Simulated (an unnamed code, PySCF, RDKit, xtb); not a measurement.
**CH6BFMgSi: from the formula to a structure**

Task: start from the formula CH6BFMgSi, draw up candidate structures, narrow them down in stages, and characterise the one that lies lowest at 298.15 K.

The funnel: GFN2-xTB relaxations, single points with a density functional, relaxations at r2SCAN-D4/def2-SVP, harmonic vibrations, and a last energy at a higher level. All values are calculated.

7 further runs of the same task are left out: 7 set aside as unsound or not needed.

## 1. Drawing up candidates

All bonding patterns within simple valence rules are listed by program: one Lewis structure each, at most two rings and one unusual centre or charged pair. O–O, O–halogen and N–halogen bonds and N–N–N chains are not drawn. That gives 53 candidates.

c007 [CH3][Mg][B](F)[SiH3]; c058 [BH2][Mg][C@H](F)[SiH3]; c059 B[C@H]([MgH])[SiH2]F; c062 B[C@H](F)[SiH2][MgH]; c066 C[B](F)[Mg][SiH3]; c078 CB[Si@H](F)[MgH]; c084 B[C@](F)([MgH])[SiH3]; c093 C[SiH2][Mg][BH]F; c157 [CH3][Mg][SiH2]BF; c167 C[Si@H]([MgH])BF; c211 B[Si@H](F)[CH2][MgH]; c235 FCB[SiH2][MgH]; c307 FB[CH2][Mg][SiH3]; c346 FB([SiH3])[CH2][MgH]; c355 F[SiH2]B[CH2][MgH]; c372 B[Si@H](C)[Mg][F]; c381 B[SiH2][Mg][CH2]F; c382 C[B]([SiH3])[Mg][F]; c384 FC[SiH2][BH][MgH]; c389 B[C@H]([SiH3])[Mg][F]; c391 FB[SiH2][CH2][MgH]; c410 BC[SiH2][Mg][F]; c425 BC[Si@H](F)[MgH]; c428 C[SiH2][BH][Mg][F]; c449 C[Si@H](F)[BH][MgH]; c457 [BH2][Mg][SiH2]CF; c463 B[SiH2][CH2][Mg][F]; c474 FC[BH][Mg][SiH3]; c487 F[BH][Mg][CH2][SiH3]; c512 B[SiH2][C@H](F)[MgH]; c533 C[BH][Mg][SiH2]F; c557 B[Si@](C)(F)[MgH]; c561 C[SiH2][B](F)[MgH]; c562 B[Si@H](F)[Mg][CH3]; c572 FB[C@H]([MgH])[SiH3]; c577 F[CH2][Mg][BH][SiH3]; c579 CB[SiH2][Mg][F]; c580 [BH2][Mg][CH2][SiH2]F; c588 F[C@H]([SiH3])[BH][MgH]; c600 CB(F)[SiH2][MgH]; and 13 more.

Candidates are built by distance geometry, with a force field where one applies, in up to four conformers (letters a to d). 6 starts with atoms placed at random are added, to find patterns that the rules miss.

## 2. Cheap relaxation of all starts

All 94 starts are relaxed the same way. One of them, c062b (enumerated, embedded by distance geometry and UFF), in full:

Contents of start.xyz:

```xyz
11
c062b
C      0.021534     0.813867     1.101731
B     -0.959424     1.901931     1.615239
F      0.617295     1.224489    -0.129244
Mg     0.746670    -2.560171     0.004349
Si    -0.853325    -0.805588     0.860666
H     -0.764552     2.458477     2.702594
H     -1.879071     2.280105     0.992573
H      0.871545     0.653376     1.826883
H     -1.936063    -0.599254    -0.104456
H     -1.430322    -1.268173     2.136685
H      1.910892    -3.764493    -0.635820
```

Run with:

```sh
$ xtb start.xyz --gfn 2 --opt
```

Output, cut to the lines that bear on the results:

```text
* xtb version 6.7.1
[...]
          :  # basis functions                  38          :
[...]
          :  # electrons                        26          :
[...]
          :  Hamiltonian                  GFN2-xTB          :
[...]
          :  net charge                          0          :
          :  unpaired electrons                  0          :
[...]
   *** convergence criteria satisfied after 19 iterations ***
[...]
   *** GEOMETRY OPTIMIZATION CONVERGED AFTER 46 ITERATIONS ***
[...]
   *** convergence criteria satisfied after 3 iterations ***
[...]
         ::                     SUMMARY                     ::
         :::::::::::::::::::::::::::::::::::::::::::::::::::::
         :: total energy             -13.438393671038 Eh    ::
         :: gradient norm              0.000427008054 Eh/a0 ::
         :: HOMO-LUMO gap              3.008925584962 eV    ::
         ::.................................................::
         :: SCC energy               -13.529245937354 Eh    ::
         :: -> isotropic ES            0.067832164151 Eh    ::
         :: -> anisotropic ES          0.002549014727 Eh    ::
         :: -> anisotropic XC         -0.008201318284 Eh    ::
         :: -> dispersion             -0.007269131813 Eh    ::
         :: repulsion energy           0.090852266316 Eh    ::
         :: add. restraining           0.000000000000 Eh    ::
         :: total charge              -0.000000000000 e     ::
         :::::::::::::::::::::::::::::::::::::::::::::::::::::
[...]
        13        2.0000           -0.3412053              -9.2847 (HOMO)
        14                         -0.2306294              -6.2757 (LUMO)
[...]
          | TOTAL ENERGY              -13.438393671038 Eh   |
          | GRADIENT NORM               0.000427008054 Eh/α |
          | HOMO-LUMO GAP               3.008925584962 eV   |
           -------------------------------------------------
[...]
```

## 3. What the search left

94 of the 94 relaxations converged; 17 ended on a minimum already found. 77 distinct structures remain, the lowest 22 here:

```
label             start                    SMILES after     spin  energy (kcal/mol)           note
c425b             drawn   [CH2]1[SiH][MgH]2[F][BH2]12 ‡  singlet                0.0  bonds changed
c059a             drawn     [BH2]1[CH][SiH2][F][MgH]1 ‡  singlet                1.6  bonds changed
c372a             drawn      [CH3][SiH]1[BH2][Mg]1[F] ‡  singlet                1.8  bonds changed
c410a             drawn                 BC[SiH2][Mg][F]  singlet                1.9               
c410b             drawn                 BC[SiH2][Mg][F]  singlet                2.6               
c355a             drawn     [BH]1[CH2][MgH][F][SiH2]1 ‡  singlet                3.8  bonds changed
c579b             drawn      [CH3][BH]1[SiH2][Mg]1[F] ‡  singlet                4.7  bonds changed
c389a             drawn      [F][Mg]1[BH2][CH]1[SiH3] ‡  singlet                8.7  bonds changed
c572a             drawn  [F]1[BH]2[CH]3[SiH3][MgH]123 ‡  singlet                8.8  bonds changed
c806a  drawn and random     [BH]1[CH2][SiH2][MgH][F]1 ‡  singlet                8.9  bonds changed
c572b             drawn    [SiH3][CH]1[BH]2[F][MgH]21 ‡  singlet               10.6  bonds changed
c838b             drawn              [F][Mg][BH]C[SiH3]  singlet               13.7               
c425a             drawn                BC[Si@H](F)[MgH]  singlet               13.8               
c704b             drawn      [F][Mg]1[CH2][BH]1[SiH3] ‡  singlet               15.6  bonds changed
c078b             drawn        [CH3][BH][SiH][MgH][F] ‡  singlet               16.0  bonds changed
c059b             drawn     [F][SiH2][CH]1[BH2][MgH]1 ‡  singlet               16.5  bonds changed
c557a             drawn      [BH2][Si]([CH3])[MgH][F] ‡  singlet               17.4  bonds changed
c346a             drawn    [SiH3][B]12[CH2][MgH]1[F]2 ‡  singlet               18.7  bonds changed
c346b             drawn    [SiH3][B]12[CH2][MgH]1[F]2 ‡  singlet               18.7  bonds changed
 c528            random      [F][MgH]1[BH][CH]1[SiH3] ‡  singlet               20.0               
c307a             drawn    [SiH3][Mg]12[CH2][BH]1[F]2 ‡  singlet               20.1  bonds changed
c078a             drawn      [CH3][BH]1[MgH][SiH]1[F] ‡  singlet               23.2  bonds changed
```

‡ marks the bonded skeleton alone, with all bonds drawn single: no Lewis structure was assigned that passes a check against the bond lengths.

## 4. Single points on the low minima

A choice of the minima (the low ones first, few conformers of a pattern, up to a cap) and the lowest that fell apart get a single point at r2SCAN-D4/def2-SVP on the tight-binding geometry, and one at HF/STO-3G for comparison. The lowest singlets are also tried as triplets at the same geometry (label ending in t). Within 40 kcal/mol but not screened, among others: c557a, c346a, c346b, c528, c307a, c078a, c642a, c642b, c211a, c382a and 13 more. The first, c425b:

Contents of input.yaml:

```yaml
crystal:
  periodic: [false, false, false]
  atoms:
    - {symbol: C, position_ang: [-0.458464, 1.210750, 0.642953]}
    - {symbol: B, position_ang: [-0.382464, 0.311225, 2.003680]}
    - {symbol: F, position_ang: [-1.153143, -1.044259, 1.684579]}
    - {symbol: Mg, position_ang: [0.356824, -1.789998, 0.877048]}
    - {symbol: Si, position_ang: [-0.297833, 0.021508, -0.814225]}
    - {symbol: H, position_ang: [-0.918661, 0.770195, 2.952610]}
    - {symbol: H, position_ang: [0.759021, -0.079318, 2.228003]}
    - {symbol: H, position_ang: [-1.389787, 1.783506, 0.598047]}
    - {symbol: H, position_ang: [0.352354, 1.942038, 0.682083]}
    - {symbol: H, position_ang: [-1.499635, 0.373269, -1.661126]}
    - {symbol: H, position_ang: [0.942417, -3.217346, 1.177518]}
basis:
  gaussian:
    orbitals: def2-SVP
magnetization:
  spin_polarized: false
hamiltonian:
  xc: {name: r2SCAN}
  dispersion: d4
scf:
  lower_state_search: off
```

Run with:

```sh
$ dft run input.yaml --threads 2 --pin off --max-ram 4350MiB --events-out events.jsonl --progress --plain --runs-dir runs
```

Output, cut to the lines that bear on the results:

```text
Warning: RAYON_NUM_THREADS=2 ignored (pool sized by the plan → 2); use --threads N
Functional definition: r2SCAN
  name "r2SCAN"
[...]
1183 factors; their error is unknown
[...]
mean field -17838.05353480 eV, -655.5363763368 hartree, gradient 2.5e-6 eV, S^2 0.000000; 0 other end points of the search recorded, 0 dependent functions left out
reference -17838.05355138 eV, -655.5363769463 hartree; 26, 26 occupied and 82, 82 virtual orbitals, 1183 factors
Total energy: -17838.11741962 eV, -655.5387240608 hartree
Checks for a lower state left out: stability, starts, cluster_reference, orbital_swaps, neighbouring_geometries, increment
```

Run time: 2.5 s. Hardware: 2 threads of Arm Neoverse V1, shared host.

Relative energies in kcal/mol, each column from its lowest structure that stays in one piece:

```
 label                            SMILES     spin  GFN2-xTB  HF/STO-3G  r2SCAN-D4/def2-SVP
 c704b        [F][Mg]1[CH2][BH]1[SiH3] ‡  singlet      15.6       19.3                 0.0
 c059a       [BH2]1[CH][SiH2][F][MgH]1 ‡  singlet       1.6       11.8                 0.0
 c579b        [CH3][BH]1[SiH2][Mg]1[F] ‡  singlet       4.7       38.5                 0.3
 c410a                   BC[SiH2][Mg][F]  singlet       1.9       13.6                 0.5
 c389a        [F][Mg]1[BH2][CH]1[SiH3] ‡  singlet       8.7       18.4                 1.2
 c572a    [F]1[BH]2[CH]3[SiH3][MgH]123 ‡  singlet       8.8        1.4                 1.7
 c572b      [SiH3][CH]1[BH]2[F][MgH]21 ‡  singlet      10.6        0.0                 3.0
 c806a       [BH]1[CH2][SiH2][MgH][F]1 ‡  singlet       8.9        5.0                 3.4
 c410b                   BC[SiH2][Mg][F]  singlet       2.6       20.8                 4.2
 c355a       [BH]1[CH2][MgH][F][SiH2]1 ‡  singlet       3.8       13.5                 6.1
 c372a        [CH3][SiH]1[BH2][Mg]1[F] ‡  singlet       1.8       57.1                 9.4
 c059b       [F][SiH2][CH]1[BH2][MgH]1 ‡  singlet      16.5       37.6                11.7
 c838b                [F][Mg][BH]C[SiH3]  singlet      13.7       39.5                21.4
 c425a                  BC[Si@H](F)[MgH]  singlet      13.8       55.4                27.9
 c425b     [CH2]1[SiH][MgH]2[F][BH2]12 ‡  singlet       0.0       21.0                33.8
 c078b          [CH3][BH][SiH][MgH][F] ‡  singlet      16.0       88.0                47.0
c579bt        [CH3][BH]1[SiH2][Mg]1[F] ‡  triplet         –          –                52.5
c704bt        [F][Mg]1[CH2][BH]1[SiH3] ‡  triplet         –          –                70.8
c059at       [BH2]1[CH][SiH2][F][MgH]1 ‡  triplet         –          –                77.6
  c170  [BH][CH]1[SiH][MgH]1[F].[H][H] ‡  singlet      54.9      162.9                87.3
```

‡ marks the bonded skeleton alone, with all bonds drawn single: no Lewis structure was assigned that passes a check against the bond lengths.

Measured from c704b, GFN2-xTB misplaces c425b by 49 kcal/mol against r2SCAN-D4/def2-SVP, so minima dropped on its energies alone could hide the lowest isomer.

## 5. Patterns that tight binding lost

Some ordinary bonding patterns rearranged or fell apart under GFN2-xTB. Their starts are relaxed at r2SCAN-D4/def2-SVP instead (label ending in r). The first, c066ar:

Contents of input.yaml:

```yaml
crystal:
  periodic: [false, false, false]
  atoms:
    - {symbol: C, position_ang: [1.463720, 2.222359, -0.116933]}
    - {symbol: B, position_ang: [1.388639, 1.083558, -1.271485]}
    - {symbol: F, position_ang: [1.187063, 1.475644, -2.637879]}
    - {symbol: Mg, position_ang: [1.642489, -1.060064, -0.731318]}
    - {symbol: Si, position_ang: [1.831303, -3.521671, -0.111555]}
    - {symbol: H, position_ang: [2.275740, 2.876916, -0.282827]}
    - {symbol: H, position_ang: [0.494422, 2.791556, -0.126830]}
    - {symbol: H, position_ang: [1.560677, 1.707825, 0.854079]}
    - {symbol: H, position_ang: [1.144650, -3.765722, 1.160856]}
    - {symbol: H, position_ang: [1.286781, -4.346271, -1.188374]}
    - {symbol: H, position_ang: [3.285122, -3.825381, 0.010540]}
basis:
  gaussian: {orbitals: def2-SVP}
hamiltonian: {xc: {name: r2SCAN}, dispersion: d4}
scf: {lower_state_search: "off"}
relax: {f_tol: 0.01}
```

Run with:

```sh
$ dft run input.yaml --threads 2 --pin off --max-ram 4350MiB --events-out events.jsonl --progress --plain --runs-dir runs
```

Output, cut to the lines that bear on the results:

```text
Warning: RAYON_NUM_THREADS=2 ignored (pool sized by the plan → 2); use --threads N
[...]
[... 2 set-up lines as earlier in the session ...]
[...]
1183 factors; their error is unknown
[...]
mean field -17838.53248834 eV, -655.5539775548 hartree, gradient 7.6e-6 eV, S^2 0.000000; 0 other end points of the search recorded, 0 dependent functions left out
[...]
reference -17838.53250592 eV, -655.5539782008 hartree; 26, 26 occupied and 82, 82 virtual orbitals, 1183 factors
[...]
Atom 7 at     1.955277     2.206946     0.784003 Å, force    -0.002188     0.001405    -0.003697 eV/Å
Atom 8 at     1.086996    -4.006208     1.124157 Å, force     0.000123    -0.000566    -0.001606 eV/Å
Atom 9 at     1.204942    -4.520084    -1.205177 Å, force     0.001652    -0.003627     0.002274 eV/Å
Atom 10 at     3.209577    -4.147776     0.040151 Å, force    -0.001272    -0.001167    -0.001422 eV/Å
Dipole moment:    -0.045153     0.385991     0.117011 e Å
Checks for a lower state left out: stability, starts, cluster_reference, orbital_swaps, neighbouring_geometries, increment
```

Run time: 90 s. Hardware: 2 threads of Arm Neoverse V1, shared host; peak memory 0.18 GiB.

Energies at r2SCAN-D4/def2-SVP after that relaxation, from the lowest structure of the screen (which was not relaxed at this level):

```
 label                          SMILES     spin  energy (kcal/mol)
c066ar               C[B](F)[Mg][SiH3]  singlet               13.2
c084ar  [SiH3][C]1[F][MgH]2[H][BH]12 ‡  singlet               45.5
```

‡ marks the bonded skeleton alone, with all bonds drawn single: no Lewis structure was assigned that passes a check against the bond lengths.

(Continued in part 2 of 3.)
